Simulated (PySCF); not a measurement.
# C8H13P2+: vibronic structure

Aim: compute the vibronic structure of C8H13P2+ (`CPc1ccccc1[PH2+]C`).

Computed with PySCF 2.14.0 and routines of our own; the level stands in each step. Atoms count from 0.

### Step 1. The starting structure

23 atoms, charge 1, multiplicity 1; geometry from: GFN2-xTB.

### Step 2. Vibronic structure: TDDFT PBE0/def2-SV(P)

What the job is given:

```
{"job": {"kind": "vib", "xc": "PBE0", "basis": "def2-SV(P)", "tda": false}, "charge": 1, "multiplicity": 1}
C     -2.537068    -1.451417     0.631473
P     -1.109040    -1.372674    -0.524512
C     -0.596126     0.364473    -0.292471
C     -1.298662     1.519389    -0.591108
C     -0.735652     2.753079    -0.297133
C      0.516483     2.843229     0.295856
C      1.236350     1.698340     0.596785
C      0.670885     0.466101     0.289805
P      1.523493    -1.087716     0.572895
C      2.258662    -1.895877    -0.861153
H     -3.043931    -2.405714     0.494431
H     -2.176981    -1.391615     1.658433
H     -3.234554    -0.636696     0.442671
H     -1.836426    -1.208199    -1.704241
H     -2.272880     1.460093    -1.053357
H     -1.279638     3.655092    -0.531593
H      0.935001     3.811681     0.521390
H      2.212731     1.762189     1.056579
H      0.890205    -1.982544     1.404758
H      2.617397    -0.723160     1.342375
H      2.874059    -1.160010    -1.384043
H      1.490292    -2.272848    -1.536039
H      2.890648    -2.718210    -0.521724
```

Level: TDDFT PBE0/def2-SV(P) vertical-gradient vibronic structure (displaced harmonic oscillators, Condon), gas phase.

Command:

```bash
> OMP_NUM_THREADS=1 python excited_run.py task.json out
```

One launch serves the whole session: the jobs run in the order shown.

The log of the run:

```text
final grid: 86400 points
cycle   1  E = -993.9764137618  dE =  1.764e+00  |g| = 4.260e-01  |ddm| = 5.462e+00
cycle   2  E = -993.9510717315  dE =  2.534e-02  |g| = 5.209e-01  |ddm| = 1.447e+00
cycle   3  E = -994.0279933313  dE = -7.692e-02  |g| = 9.540e-02  |ddm| = 8.280e-01
cycle   4  E = -994.0300686609  dE = -2.075e-03  |g| = 4.558e-02  |ddm| = 1.667e-01
cycle   5  E = -994.0306371492  dE = -5.685e-04  |g| = 7.818e-03  |ddm| = 6.621e-02
cycle   6  E = -994.0306536051  dE = -1.646e-05  |g| = 2.187e-03  |ddm| = 1.420e-02
cycle   7  E = -994.0306547360  dE = -1.131e-06  |g| = 7.748e-04  |ddm| = 3.166e-03
cycle   8  E = -994.0306548968  dE = -1.608e-07  |g| = 2.676e-04  |ddm| = 1.384e-03
cycle   9  E = -994.0306549169  dE = -2.009e-08  |g| = 5.840e-05  |ddm| = 3.979e-04
cycle  10  E = -994.0306549179  dE = -9.779e-10  |g| = 1.544e-05  |ddm| = 9.991e-05
converged SCF energy = -994.0306549179

Singlet excitations (eV, f): 4.831 (0.0039)  5.217 (0.0134)  5.539 (0.0141)  5.739 (0.0289)  5.985 (0.0999)  6.192 (0.0591)

State S1  4.8312 eV  f = 0.00393  H->L 0.94
  relaxed dipole 6.246 D, largest gradient of the excitation energy 0.0739 Eh/bohr
  mode    cm-1        S   lambda/meV  Raman
    7    197.5   12.1969     298.6   0.516
   26    874.8    1.1510     124.8   0.956
   28    909.0    1.0252     115.5   0.919
    6    160.8    5.1601     102.9   0.145
   36   1133.4    0.7177     100.9   1.000
   24    818.7    0.9744      98.9   0.708
   10    301.2    2.5270      94.4   0.249
    5    122.3    4.4943      68.1   0.073
   15    551.2    0.9511      65.0   0.313
    4    116.0    3.5447      51.0   0.052
   32    969.2    0.4233      50.9   0.431
   14    463.3    0.7543      43.3   0.176
  reorganisation energy 1.4563 eV, total S 37.837, 0-0 3.3749 eV

State S5  5.9849 eV  f = 0.09995  H->L+2 0.62, H-2->L 0.16, H-1->L+2 0.11
  relaxed dipole 1.695 D, largest gradient of the excitation energy 0.0284 Eh/bohr
  mode    cm-1        S   lambda/meV  Raman
   20    731.6    0.4998      45.3   0.720
    4    116.0    3.0773      44.2   0.111
   15    551.2    0.4657      31.8   0.381
   10    301.2    0.8065      30.1   0.197
   17    660.9    0.3195      26.2   0.376
   13    442.9    0.4747      26.1   0.251
    9    252.8    0.8235      25.8   0.142
   18    696.5    0.2804      24.2   0.366
   23    780.5    0.2346      22.7   0.385
   19    709.9    0.2236      19.7   0.303
   53   2414.9    0.0637      19.1   1.000
   34   1048.9    0.1338      17.4   0.396
  reorganisation energy 0.4512 eV, total S 9.900, 0-0 5.5337 eV
  absorption maximum 5.928 eV, width 0.486 eV

State S6  6.1916 eV  f = 0.05906  H-1->L+2 0.76, H-1->L+1 0.12
  relaxed dipole 2.756 D, largest gradient of the excitation energy 0.0391 Eh/bohr
  mode    cm-1        S   lambda/meV  Raman
   15    551.2    4.1123     281.0   1.000
    7    197.5    5.0059     122.6   0.156
    2     81.9    9.1927      93.4   0.049
   13    442.9    1.0805      59.3   0.170
   18    696.5    0.5591      48.3   0.217
   23    780.5    0.4663      45.1   0.227
   20    731.6    0.4329      39.3   0.185
   24    818.7    0.3753      38.1   0.201
    9    252.8    1.1285      35.4   0.058
   19    709.9    0.3228      28.4   0.130
    3     99.3    2.2412      27.6   0.018
    4    116.0    1.7371      25.0   0.019
  reorganisation energy 1.0405 eV, total S 28.797, 0-0 5.1511 eV

State T1  3.9680 eV  f = 0.00000  H-2->L 0.39, H-1->L+1 0.21, H->L 0.20
  relaxed dipole 3.064 D, largest gradient of the excitation energy 0.0473 Eh/bohr
  mode    cm-1        S   lambda/meV  Raman
   36   1133.4    0.6522      91.7   1.000
   50   1563.5    0.2592      50.2   0.756
   35   1074.5    0.2290      30.5   0.316
    7    197.5    0.3517       8.6   0.016
   17    660.9    0.0941       7.7   0.049
    6    160.8    0.2783       5.5   0.009
   15    551.2    0.0708       4.8   0.026
   47   1417.0    0.0249       4.4   0.060
   10    301.2    0.0830       3.1   0.009
   39   1222.5    0.0167       2.5   0.030
    5    122.3    0.1628       2.5   0.003
   18    696.5    0.0260       2.2   0.015
  reorganisation energy 0.2297 eV, total S 2.436, 0-0 3.7382 eV
  absorption maximum 3.900 eV, width 0.382 eV
```

It took 3 min on 1 thread of Intel Xeon Platinum 8488C, shared host; peak memory 1.1 GiB.

The fields below are evaluated on a grid from the run's orbitals.

Frontier orbitals at PBE0/def2-SV(P), with the share of their density that lies nearest to each atom:

```tsv
orbital	energy (eV)	lies on
HOMO	-11.20	P1 46 %; C2 9 %; C0, C5 about 6 % each
LUMO	-5.22	C2, C4, C7 about 17 % each; P8 8 %; C5, C6 about 7 % each
```

ELF in a plane through or near 8 of the atoms.

Ten even steps from ' ' (0.00) to '@' (1.00):
```
                                                        
                                                        
                          ..--::                        
                        ::@@@@@@%%                      
                  %%@@@@++@@@@@@++                      
                  @@@@@@##--****..                      
                  --%%%%****%%##====--                  
                        ..==++++%%##--                  
              ..::--::--====--==++::                    
            ..::==++++******::  ::==++::                
          ..--++**--  ..##**++%%::++..++::::++--        
          ::--++##**::::##--::%%::::..++::--##**        
              --**::####::%%**::--****::    ::..        
            ::%%@@==**##--%%++    ::--                  
            @@@@@@@@::..%%@@@@--                        
            **@@@@**    --****..                        
                                                        
                                                        
                                                        
                                                        
```
The map spans 13.0 Å across and 12.9 Å up, centred on the molecule. Atoms in the plane (x, y in Å): C0 (-0.2, 2.9), C5 (-2.1, -2.0), C6 (-0.7, -2.0), C7 (0.0, -0.8), P8 (1.7, -0.7), H10 (0.3, 3.9), H12 (-1.3, 3.0), H16 (-2.7, -2.9).

log10 of the density (e/Å³) in the same plane.

Ten even steps from ' ' (-4.0) to '@' (1.2):
```
                                                        
                          ......                        
                    ....::------::..                    
                ..::--==++******==::..                  
                ::==++**####%%##++--::                  
              ..--++##%%%%@@%%##++==--..                
              ..::==****########**++==--..              
            ::----====++****####**++++--::..            
          ..--====++++++**********++++==--::..          
        ..--==++++******####**********++====--::..      
      ..--==++**********##%%######@@%%****++==--::      
      ::--==++**####****##%%%%####@@##****++++==::..    
      ..::==++**##%%%%%%%%%%##**********++====--::      
        ..--++**##%%####%%##**++==++++==----::..        
        ..::++**####**********==------::....            
          ..--++++++==========--::....                  
            ..::::::::..::::....                        
                                                        
                                                        
                                                        
```
The map spans 13.0 Å across and 12.9 Å up, centred on the molecule. Atoms in the plane (x, y in Å): C0 (-0.2, 2.9), C5 (-2.1, -2.0), C6 (-0.7, -2.0), C7 (0.0, -0.8), P8 (1.7, -0.7), H10 (0.3, 3.9), H12 (-1.3, 3.0), H16 (-2.7, -2.9).

On the surface of density 0.002 e/bohr³ the electrostatic potential runs from 3.05 V near C4 to 5.34 V near H18.

### Step 3. Results

| quantity | value |
| --- | --- |
| S1: vertical, reorganisation, 0-0, total S (step 2, TDDFT PBE0/def2-SV(P), modes from GFN2-xTB) | 4.83, 1.46, 3.37 eV; 37.8 |
| S5: vertical, reorganisation, 0-0, total S (step 2, TDDFT PBE0/def2-SV(P), modes from GFN2-xTB) | 5.98, 0.45, 5.53 eV; 9.9 |
| S6: vertical, reorganisation, 0-0, total S (step 2, TDDFT PBE0/def2-SV(P), modes from GFN2-xTB) | 6.19, 1.04, 5.15 eV; 28.8 |

What this shows: In step 2 the harmonic model is doubtful. Where the total S runs above about 15, the geometry moves far on excitation and the harmonic model is stretched, so its 0-0 value is in doubt. The vibronic model keeps the ground-state modes (from xTB) and shifts them along the gradient alone, so it can miss much of the relaxation that a full optimisation finds. At PBE0/def2-SV(P), counted by nearest atom on the grid, the HOMO lies on P1 46 %; C2 9 %, the LUMO on C2, C4, C7 about 17 % each; P8 8 %.
